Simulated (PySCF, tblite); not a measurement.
# C₇H₆Se₂, a complex of two parts: infrared bands, NMR shifts, interaction energy and core binding energies, part 3 of 4

tblite 0.8.0 and PySCF 2.14.0. Atoms count from 0, parts from 1. Earlier steps stand in the parts before.

### Step 7. Interaction energy: TPSS-D3(BJ)/def2-SVP

The job: settings as JSON, then the geometry in Å.

```
{"job": {"kind": "inter", "xc": "TPSS", "basis": "def2-SVP", "disp": "d3bj"}, "charge": 0, "multiplicity": 1, "parts": [{"atoms": "0-2", "charge": 0, "multiplicity": 1}, {"atoms": "3-14", "charge": 0, "multiplicity": 1}]}
Se     1.048198     1.413781    -0.385772
C      0.068333     0.188225    -0.985974
Se    -0.927815    -1.032466    -1.569130
C      3.392850    -0.487794    -2.498069
C      2.978674     0.572208    -3.287631
C      1.992136     0.382932    -4.240686
C      1.421418    -0.867907    -4.405478
C      1.836968    -1.928681    -3.617410
C      2.821484    -1.737998    -2.662443
H      4.162212    -0.339648    -1.754062
H      3.427995     1.546400    -3.159014
H      1.668993     1.210053    -4.856535
H      0.652731    -1.016131    -5.150115
H      1.392851    -2.905294    -3.747477
H      3.146321    -2.565105    -2.048237
```

With the program's defaults for keys left out, this is: TPSS-D3(BJ)/def2-SVP interaction energy, counterpoise and uncorrected, gas phase.

The program printed:

```text
part 1, own basis, geometry of the cluster
coarse grid: 19848 points
cycle   1  E = -4840.4608433336  dE = -1.393e+00  |g| = 2.679e-01  |ddm| = 2.555e+00
cycle   2  E = -4840.4500078181  dE =  1.084e-02  |g| = 3.072e-01  |ddm| = 2.878e-01
cycle   3  E = -4840.4506818283  dE = -6.740e-04  |g| = 2.430e-01  |ddm| = 4.070e-01
cycle   4  E = -4840.4674112281  dE = -1.673e-02  |g| = 8.865e-03  |ddm| = 2.019e-01
cycle   5  E = -4840.4674255153  dE = -1.429e-05  |g| = 1.958e-03  |ddm| = 1.597e-02
cycle   6  E = -4840.4674264338  dE = -9.184e-07  |g| = 4.002e-04  |ddm| = 2.668e-03
final grid: 37360 points
cycle   7  E = -4840.4674052407  dE =  4.449e-07  |g| = 1.130e-03  |ddm| = 2.268e-03
cycle   8  E = -4840.4673971816  dE =  8.059e-06  |g| = 4.564e-03  |ddm| = 8.296e-03
cycle   9  E = -4840.4674057500  dE = -8.568e-06  |g| = 1.901e-04  |ddm| = 6.744e-03
cycle  10  E = -4840.4674057562  dE = -6.143e-09  |g| = 1.432e-04  |ddm| = 3.305e-04
cycle  11  E = -4840.4674057621  dE = -5.898e-09  |g| = 4.062e-06  |ddm| = 1.263e-04
cycle  12  E = -4840.4674057621  dE = -1.819e-11  |g| = 9.708e-07  |ddm| = 5.152e-06
converged SCF energy = -4840.4674057621

part 2, own basis, geometry of the cluster
coarse grid: 45912 points
cycle   1  E = -232.0760635240  dE =  6.960e-01  |g| = 4.101e-01  |ddm| = 4.543e+00
cycle   2  E = -232.0508736917  dE =  2.519e-02  |g| = 5.222e-01  |ddm| = 1.228e+00
cycle   3  E = -232.1281135939  dE = -7.724e-02  |g| = 3.042e-02  |ddm| = 7.248e-01
cycle   4  E = -232.1283248605  dE = -2.113e-04  |g| = 5.197e-03  |ddm| = 8.727e-02
cycle   5  E = -232.1283307099  dE = -5.849e-06  |g| = 1.612e-03  |ddm| = 7.349e-03
final grid: 99480 points
cycle   6  E = -232.1284313625  dE =  4.047e-06  |g| = 3.939e-03  |ddm| = 6.879e-03
cycle   7  E = -232.1284058660  dE =  2.550e-05  |g| = 9.788e-03  |ddm| = 1.622e-02
cycle   8  E = -232.1284362839  dE = -3.042e-05  |g| = 1.231e-04  |ddm| = 1.158e-02
cycle   9  E = -232.1284362879  dE = -3.971e-09  |g| = 1.138e-05  |ddm| = 1.213e-04
cycle  10  E = -232.1284362879  dE = -3.268e-11  |g| = 3.208e-06  |ddm| = 2.860e-05
converged SCF energy = -232.1284362879

part 1, own basis, relaxed alone
coarse grid: 19848 points
cycle   1  E = -4840.4611036915  dE = -1.398e+00  |g| = 2.671e-01  |ddm| = 2.552e+00
cycle   2  E = -4840.4513700873  dE =  9.734e-03  |g| = 2.998e-01  |ddm| = 2.794e-01
cycle   3  E = -4840.4512733471  dE =  9.674e-05  |g| = 2.398e-01  |ddm| = 3.965e-01
cycle   4  E = -4840.4675673300  dE = -1.629e-02  |g| = 8.817e-03  |ddm| = 1.995e-01
cycle   5  E = -4840.4675815386  dE = -1.421e-05  |g| = 1.897e-03  |ddm| = 1.580e-02
cycle   6  E = -4840.4675824282  dE = -8.896e-07  |g| = 3.087e-04  |ddm| = 2.557e-03
final grid: 37360 points
cycle   7  E = -4840.4675578661  dE =  4.943e-09  |g| = 4.155e-04  |ddm| = 1.120e-03
cycle   8  E = -4840.4675574079  dE =  4.583e-07  |g| = 1.335e-03  |ddm| = 1.660e-03
cycle   9  E = -4840.4675579184  dE = -5.105e-07  |g| = 7.867e-05  |ddm| = 1.173e-03
cycle  10  E = -4840.4675579202  dE = -1.795e-09  |g| = 1.750e-05  |ddm| = 1.196e-04
cycle  11  E = -4840.4675579203  dE = -1.128e-10  |g| = 6.554e-06  |ddm| = 3.413e-05
converged SCF energy = -4840.4675579203

part 2, own basis, relaxed alone
coarse grid: 45912 points
cycle   1  E = -232.0759727369  dE =  6.977e-01  |g| = 4.104e-01  |ddm| = 4.545e+00
cycle   2  E = -232.0506994703  dE =  2.527e-02  |g| = 5.228e-01  |ddm| = 1.229e+00
cycle   3  E = -232.1281045288  dE = -7.741e-02  |g| = 3.042e-02  |ddm| = 7.257e-01
cycle   4  E = -232.1283160135  dE = -2.115e-04  |g| = 5.140e-03  |ddm| = 8.738e-02
cycle   5  E = -232.1283223885  dE = -6.375e-06  |g| = 5.805e-04  |ddm| = 6.841e-03
final grid: 99480 points
cycle   6  E = -232.1283781365  dE =  3.643e-07  |g| = 1.246e-03  |ddm| = 3.126e-03
cycle   7  E = -232.1283756445  dE =  2.492e-06  |g| = 3.069e-03  |ddm| = 5.087e-03
cycle   8  E = -232.1283786245  dE = -2.980e-06  |g| = 9.118e-05  |ddm| = 3.632e-03
cycle   9  E = -232.1283786267  dE = -2.212e-09  |g| = 9.031e-06  |ddm| = 9.604e-05
cycle  10  E = -232.1283786267  dE = -1.904e-11  |g| = 4.617e-06  |ddm| = 2.010e-05
converged SCF energy = -232.1283786267

cluster
final grid: 136840 points
cycle   1  E = -5072.5912317057  dE = -1.881e-03  |g| = 3.150e-02  |ddm| = 3.282e-01
cycle   2  E = -5072.5885247020  dE =  2.707e-03  |g| = 1.013e-01  |ddm| = 1.308e-01
cycle   3  E = -5072.5914877120  dE = -2.963e-03  |g| = 1.194e-02  |ddm| = 9.947e-02
cycle   4  E = -5072.5915126586  dE = -2.495e-05  |g| = 6.461e-03  |ddm| = 2.230e-02
cycle   5  E = -5072.5915291106  dE = -1.645e-05  |g| = 8.461e-04  |ddm| = 1.013e-02
cycle   6  E = -5072.5915293312  dE = -2.206e-07  |g| = 2.596e-04  |ddm| = 1.507e-03
cycle   7  E = -5072.5915293442  dE = -1.301e-08  |g| = 1.381e-04  |ddm| = 4.349e-04
cycle   8  E = -5072.5915293496  dE = -5.394e-09  |g| = 4.174e-05  |ddm| = 2.066e-04
cycle   9  E = -5072.5915293501  dE = -4.620e-10  |g| = 1.145e-05  |ddm| = 5.729e-05
converged SCF energy = -5072.5915293501

part 1 in the basis of the cluster
final grid: 136840 points
cycle   1  E = -4840.4682628968  dE = -8.615e-04  |g| = 2.874e-03  |ddm| = 2.592e-01
cycle   2  E = -4840.4682592224  dE =  3.674e-06  |g| = 4.977e-03  |ddm| = 1.204e-02
cycle   3  E = -4840.4682644737  dE = -5.251e-06  |g| = 2.583e-03  |ddm| = 6.059e-03
cycle   4  E = -4840.4682662373  dE = -1.764e-06  |g| = 2.943e-04  |ddm| = 2.517e-03
cycle   5  E = -4840.4682662489  dE = -1.159e-08  |g| = 6.032e-05  |ddm| = 2.729e-04
cycle   6  E = -4840.4682662444  dE =  4.427e-09  |g| = 1.169e-04  |ddm| = 2.492e-04
cycle   7  E = -4840.4682662502  dE = -5.742e-09  |g| = 8.474e-06  |ddm| = 1.813e-04
cycle   8  E = -4840.4682662502  dE = -4.184e-11  |g| = 7.970e-07  |ddm| = 1.242e-05
converged SCF energy = -4840.4682662502

part 2 in the basis of the cluster
final grid: 136840 points
cycle   1  E = -232.1291110804  dE = -6.740e-04  |g| = 2.459e-03  |ddm| = 1.089e-01
cycle   2  E = -232.1291112167  dE = -1.362e-07  |g| = 2.717e-03  |ddm| = 7.979e-03
cycle   3  E = -232.1291132689  dE = -2.052e-06  |g| = 3.040e-04  |ddm| = 3.945e-03
cycle   4  E = -232.1291132845  dE = -1.551e-08  |g| = 1.708e-04  |ddm| = 6.939e-04
cycle   5  E = -232.1291132903  dE = -5.878e-09  |g| = 8.342e-05  |ddm| = 2.678e-04
cycle   6  E = -232.1291132923  dE = -1.943e-09  |g| = 1.948e-05  |ddm| = 1.129e-04
cycle   7  E = -232.1291132924  dE = -1.069e-10  |g| = 4.936e-06  |ddm| = 2.713e-05
converged SCF energy = -232.1291132924

Interaction energy (kcal/mol)
  counterpoise       -1.780
  uncorrected        -2.747
  dispersion part    -5.451
  deformation         0.059
  binding            -1.722

Decomposition of the uncorrected value (kcal/mol)
  electrostatic      -1.471
  Pauli               5.542
  orbital            -1.367
  dispersion         -5.451

Charge of each part in the cluster: -0.006 0.006
```

Run time: 84 s. Hardware: 1 thread of Intel Xeon 6975P-C, shared host; peak memory 0.69 GiB.

Counterpoise interaction energy: -1.78 kcal/mol.

### Step 8. NMR shieldings: PBE/pcSseg-1

The job, as its differences from that of step 7:

```diff
@@ -1,2 +1,2 @@
-{"job": {"kind": "inter", "xc": "TPSS", "basis": "def2-SVP", "disp": "d3bj"}, "charge": 0, "multiplicity": 1, "parts": [{"atoms": "0-2", "charge": 0, "multiplicity": 1}, {"atoms": "3-14", "charge": 0, "multiplicity": 1}]}
+{"job": {"kind": "nmr", "xc": "PBE", "basis": "pcSseg-1", "pop": false}, "charge": 0, "multiplicity": 1, "parts": [{"atoms": "0-2", "charge": 0, "multiplicity": 1}, {"atoms": "3-14", "charge": 0, "multiplicity": 1}]}
 Se     1.048198     1.413781    -0.385772
```

Level: GIAO PBE/pcSseg-1 NMR shielding, non-relativistic, gas phase.

The program printed:

```text
coarse grid: 65760 points
cycle   1  E = -5071.7446538216  dE = -7.858e-01  |g| = 1.251e+00  |ddm| = 4.314e+00
cycle   2  E = -5071.5840083694  dE =  1.606e-01  |g| = 1.256e+00  |ddm| = 1.549e+00
cycle   3  E = -5071.6767713203  dE = -9.276e-02  |g| = 8.252e-01  |ddm| = 1.561e+00
cycle   4  E = -5071.8390463909  dE = -1.623e-01  |g| = 2.404e-01  |ddm| = 7.417e-01
cycle   5  E = -5071.8543187359  dE = -1.527e-02  |g| = 5.648e-02  |ddm| = 2.587e-01
cycle   6  E = -5071.8547512048  dE = -4.325e-04  |g| = 2.857e-02  |ddm| = 7.288e-02
cycle   7  E = -5071.8549177206  dE = -1.665e-04  |g| = 1.877e-02  |ddm| = 5.817e-02
cycle   8  E = -5071.8550480162  dE = -1.303e-04  |g| = 1.359e-03  |ddm| = 2.455e-02
cycle   9  E = -5071.8550484151  dE = -3.990e-07  |g| = 4.727e-04  |ddm| = 1.824e-03
final grid: 136840 points
cycle  10  E = -5071.8550573032  dE =  1.612e-07  |g| = 1.046e-03  |ddm| = 2.965e-03
cycle  11  E = -5071.8550556910  dE =  1.612e-06  |g| = 2.632e-03  |ddm| = 3.189e-03
cycle  12  E = -5071.8550575136  dE = -1.823e-06  |g| = 5.428e-04  |ddm| = 2.423e-03
cycle  13  E = -5071.8550575930  dE = -7.939e-08  |g| = 8.714e-05  |ddm| = 4.919e-04
cycle  14  E = -5071.8550575952  dE = -2.185e-09  |g| = 2.602e-05  |ddm| = 1.243e-04
cycle  15  E = -5071.8550575954  dE = -2.055e-10  |g| = 1.303e-05  |ddm| = 4.640e-05
converged SCF energy = -5071.8550575954

GIAO shielding tensors (ppm)
atom      isotropic    diamagn.    paramagn.     s11        s22        s33       span
  0 Se    1459.323    3002.905   -1543.583    698.065    804.755   2875.148   2177.083
  1 C      -40.020     277.993    -318.014   -208.490   -205.745    294.173    502.663
  2 Se    1471.441    3003.000   -1531.559    678.609    804.876   2930.840   2252.232
  3 C       48.247     251.910    -203.663    -60.260     30.426    174.573    234.833
  4 C       44.865     251.892    -207.027    -61.590     21.522    174.664    236.254
  5 C       49.790     250.423    -200.633    -59.850     34.866    174.354    234.204
  6 C       49.073     251.176    -202.103    -59.627     32.303    174.545    234.172
  7 C       46.154     252.192    -206.038    -61.535     25.374    174.623    236.158
  8 C       49.574     251.237    -201.663    -60.386     34.596    174.513    234.899
  9 H       23.952      31.423      -7.471     21.711     23.559     26.587      4.875
 10 H       24.250      30.496      -6.246     21.818     23.801     27.131      5.313
 11 H       23.751      28.844      -5.093     21.357     23.572     26.323      4.966
 12 H       24.007      29.223      -5.216     21.631     23.759     26.632      5.001
 13 H       24.239      30.632      -6.392     21.735     23.912     27.071      5.336
 14 H       23.749      31.220      -7.471     21.377     23.533     26.338      4.961

== part 1 alone, relaxed ==
coarse grid: 19848 points
cycle   1  E = -4839.9068929128  dE = -1.587e+00  |g| = 1.146e+00  |ddm| = 2.545e+00
cycle   2  E = -4839.8447654621  dE =  6.213e-02  |g| = 9.681e-01  |ddm| = 6.652e-01
cycle   3  E = -4839.7865344812  dE =  5.823e-02  |g| = 7.882e-01  |ddm| = 1.022e+00
cycle   4  E = -4839.9414333640  dE = -1.549e-01  |g| = 1.397e-01  |ddm| = 6.423e-01
cycle   5  E = -4839.9454275162  dE = -3.994e-03  |g| = 2.114e-02  |ddm| = 1.167e-01
cycle   6  E = -4839.9455510608  dE = -1.235e-04  |g| = 2.836e-03  |ddm| = 2.441e-02
cycle   7  E = -4839.9455532115  dE = -2.151e-06  |g| = 2.476e-04  |ddm| = 3.772e-03
final grid: 37360 points
cycle   8  E = -4839.9455237021  dE =  7.914e-08  |g| = 6.416e-04  |ddm| = 8.926e-04
cycle   9  E = -4839.9455225318  dE =  1.170e-06  |g| = 2.183e-03  |ddm| = 2.183e-03
cycle  10  E = -4839.9455237997  dE = -1.268e-06  |g| = 1.384e-04  |ddm| = 1.717e-03
cycle  11  E = -4839.9455238018  dE = -2.097e-09  |g| = 6.702e-05  |ddm| = 1.884e-04
cycle  12  E = -4839.9455238036  dE = -1.738e-09  |g| = 1.198e-05  |ddm| = 1.022e-04
cycle  13  E = -4839.9455238036  dE = -3.183e-11  |g| = 5.865e-07  |ddm| = 1.761e-05
converged SCF energy = -4839.9455238036

GIAO shielding tensors (ppm)
atom      isotropic    diamagn.    paramagn.     s11        s22        s33       span
  0 Se    1523.710    2997.140   -1473.430    781.467    781.501   3008.162   2226.695
  1 C      -41.666     272.292    -313.958   -211.875   -211.865    298.741    510.616
  2 Se    1523.710    2997.140   -1473.431    781.466    781.501   3008.162   2226.696

== part 2 alone, relaxed ==
coarse grid: 10240 points
cycle   1  E = -231.7908879992  dE =  7.725e-01  |g| = 4.976e-01  |ddm| = 3.427e+00
cycle   2  E = -231.7242098975  dE =  6.668e-02  |g| = 7.148e-01  |ddm| = 1.284e+00
cycle   3  E = -231.8628790099  dE = -1.387e-01  |g| = 3.912e-02  |ddm| = 8.158e-01
cycle   4  E = -231.8632157952  dE = -3.368e-04  |g| = 4.039e-03  |ddm| = 5.038e-02
cycle   5  E = -231.8632193014  dE = -3.506e-06  |g| = 7.633e-04  |ddm| = 6.082e-03
final grid: 99480 points
cycle   6  E = -231.9118967557  dE = -2.586e-05  |g| = 1.113e-02  |ddm| = 5.936e-02
cycle   7  E = -231.9118625488  dE =  3.421e-05  |g| = 1.588e-02  |ddm| = 2.991e-02
cycle   8  E = -231.9119297273  dE = -6.718e-05  |g| = 1.815e-03  |ddm| = 1.797e-02
cycle   9  E = -231.9119305489  dE = -8.216e-07  |g| = 7.190e-04  |ddm| = 2.382e-03
cycle  10  E = -231.9119306996  dE = -1.507e-07  |g| = 5.429e-05  |ddm| = 7.186e-04
cycle  11  E = -231.9119307000  dE = -4.503e-10  |g| = 3.402e-05  |ddm| = 7.071e-05
cycle  12  E = -231.9119307003  dE = -2.859e-10  |g| = 1.889e-06  |ddm| = 2.766e-05
converged SCF energy = -231.9119307003

GIAO shielding tensors (ppm)
atom      isotropic    diamagn.    paramagn.     s11        s22        s33       span
  0 C       50.943     252.236    -201.293    -57.900     37.873    172.857    230.757
  1 C       50.938     252.231    -201.293    -57.870     37.793    172.892    230.762
  2 C       50.947     252.234    -201.287    -57.881     37.867    172.855    230.736
  3 C       50.938     252.238    -201.300    -57.888     37.816    172.886    230.774
  4 C       50.932     252.240    -201.308    -57.939     37.886    172.849    230.788
  5 C       50.943     252.240    -201.297    -57.889     37.830    172.889    230.778
  6 H       24.086      30.636      -6.549     21.087     24.088     27.084      5.996
  7 H       24.090      30.637      -6.548     21.090     24.091     27.088      5.999
  8 H       24.086      30.633      -6.547     21.086     24.089     27.082      5.996
  9 H       24.090      30.639      -6.549     21.090     24.091     27.089      5.999
 10 H       24.087      30.639      -6.552     21.088     24.087     27.087      5.998
 11 H       24.090      30.641      -6.550     21.090     24.092     27.090      6.001
```

It took 74 s on 1 thread of Intel Xeon 6975P-C, shared host; peak memory 0.97 GiB.

In short: δ C1 222.6, C4 137.8, C7 136.5, C3 134.4, H14 7.89, H11 7.89 ppm.

(Part 3 of 4 ends here.)
